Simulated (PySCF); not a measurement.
# From one method to the next for NaBr, part 4 of 4

PySCF 2.14.0; each run moves one setting of the base script, with the edits that it forces. Earlier steps stand in the parts before.

## 6. TDDFT

Run 4 changes step after the SCF: analyze → tddft; number of roots: none → 3.

The input, input.py:

```python
from pyscf import gto, dft, tdscf

mol = gto.M(
    atom='Na 0 0 0; Br 0 0 2.502',
    basis='crenbl',
    ecp={'Na': 'crenbl', 'Br': 'crenbl'},
    charge=0,
    spin=0,
    verbose=4,
)
mf = dft.RKS(mol, xc='o3lyp')
mf.kernel()
td = tdscf.TDDFT(mf)
td.nstates = 3
td.kernel()
td.analyze(verbose=3)
mf.dip_moment()
print('orbital energies (hartree):', mf.mo_energy[..., max(0, mol.nelec[1]-3):mol.nelec[0]+3].round(4))
```

Run with:

```console
OMP_NUM_THREADS=1 python input.py
```

Log:

```text
[... 51 set-up lines left out, the same as in an earlier log ...]
init E= -184.457468576516
  HOMO = -0.427680653432129  LUMO = -0.123253534848065  gap/eV = 8.28388
cycle= 1 E= -204.197141704738  delta_E= -19.7  |g|= 0.623  |ddm|= 4.69
  HOMO = -0.0791948156127494  LUMO = -0.0557813153585327  gap/eV = 0.63711
cycle= 2 E= -204.051515066036  delta_E= 0.146  |g|= 0.65  |ddm|= 1.98
  HOMO = -0.242147310870186  LUMO = -0.06685051938419  gap/eV = 4.77007
cycle= 3 E= -204.26563294844  delta_E= -0.214  |g|=  0.2  |ddm|= 1.64
  HOMO = -0.194731940907567  LUMO = -0.0758828849436761  gap/eV = 3.23405
cycle= 4 E= -204.277986949549  delta_E= -0.0124  |g|= 0.0291  |ddm|= 0.289
  HOMO = -0.184815588525532  LUMO = -0.0798996232375813  gap/eV = 2.85491
cycle= 5 E= -204.278360641098  delta_E= -0.000374  |g|= 0.0062  |ddm|= 0.0791
  HOMO = -0.185278824536511  LUMO = -0.0785483865736376  gap/eV = 2.90428
cycle= 6 E= -204.278374449173  delta_E= -1.38e-05  |g|= 0.00163  |ddm|= 0.0164
  HOMO = -0.185426912455191  LUMO = -0.0784196650474329  gap/eV = 2.91182
cycle= 7 E= -204.278374860631  delta_E= -4.11e-07  |g|= 0.000205  |ddm|= 0.00236
  HOMO = -0.185453242438007  LUMO = -0.0784787406049441  gap/eV = 2.91092
cycle= 8 E= -204.278374866282  delta_E= -5.65e-09  |g|= 1.78e-05  |ddm|= 0.000208
  HOMO = -0.185453022342012  LUMO = -0.0784857575034863  gap/eV = 2.91073
cycle= 9 E= -204.27837486634  delta_E= -5.85e-11  |g|= 3.8e-06  |ddm|= 3.78e-05
  HOMO = -0.185455274866782  LUMO = -0.0784853516320845  gap/eV = 2.91080
Extra cycle  E= -204.278374866338  delta_E= 2.25e-12  |g|= 4.8e-06  |ddm|= 2.18e-05
converged SCF energy = -204.278374866338

******** <class 'pyscf.tdscf.rks.TDDFT'> for <class 'pyscf.dft.rks.RKS'> ********
nstates = 3 singlet
deg_eia_thresh = 1.000e-03
wfnsym = None
conv_tol = 1e-05
eigh lindep = 1e-12
eigh level_shift = 0
eigh max_cycle = 100

Excitation energies (eV)
[2.43648238 2.43648239 3.94618908]

** Singlet excitation energies and oscillator strengths **
Excited State   1:      2.43648 eV    508.87 nm  f=0.0074
Excited State   2:      2.43648 eV    508.87 nm  f=0.0074
Excited State   3:      3.94619 eV    314.19 nm  f=0.2772
Dipole moment(X, Y, Z, Debye): -0.00000, -0.00000, -9.37449
orbital energies (hartree): [-0.2113 -0.1855 -0.1855 -0.0785  0.0652  0.5615]
```

Wall time 14 s (1 thread of Arm Neoverse V1, shared host).

Outcome: E(SCF) = -204.278375 Eh (no change), 9 cycles, μ = 9.37 D, excitations 2.44, 2.44, 3.95 eV.

Spectrum from the printed roots.

excitation energy (eV) (relative intensity): 2.44 (5), 3.95 (100)

## 7. Side by side

The summary covers parts 1 to 4.

```csv
run,E(SCF) (hartree),from base (eV),cycles,gap (eV),SCF dipole (D),after the SCF
base,-204.278375,0,9,2.91,9.37,n/a
m062x,-203.653654,not comparable,8,5.65,10.08,n/a
CASCI (RHF),-200.611235,not comparable,9,8.60,10.64,CASCI correlation -0.005 eV
geometry optimisation,-204.278375,0.0000,9,2.91,n/a,"bond 2.605 Å, -0.027 eV"
TDDFT,-204.278375,0.0000,9,2.91,9.37,lowest root found 2.44 eV
```

SCF columns refer to the geometry typed in the script.

Wall time on 1 thread of Arm Neoverse V1, shared host, start-up included: base 1.7 s; m062x 2.4 s; CASCI (RHF) 1 s; geometry optimisation 9.2 s; TDDFT 14 s.

The gap between the frontier levels is 2.9 eV with o3lyp (12 % exact exchange) and 5.6 eV with m062x (54 %): exact exchange opens it. A lower total energy from another functional means nothing by itself. The dearest run is “TDDFT”, at 14 s against 1.7 s.
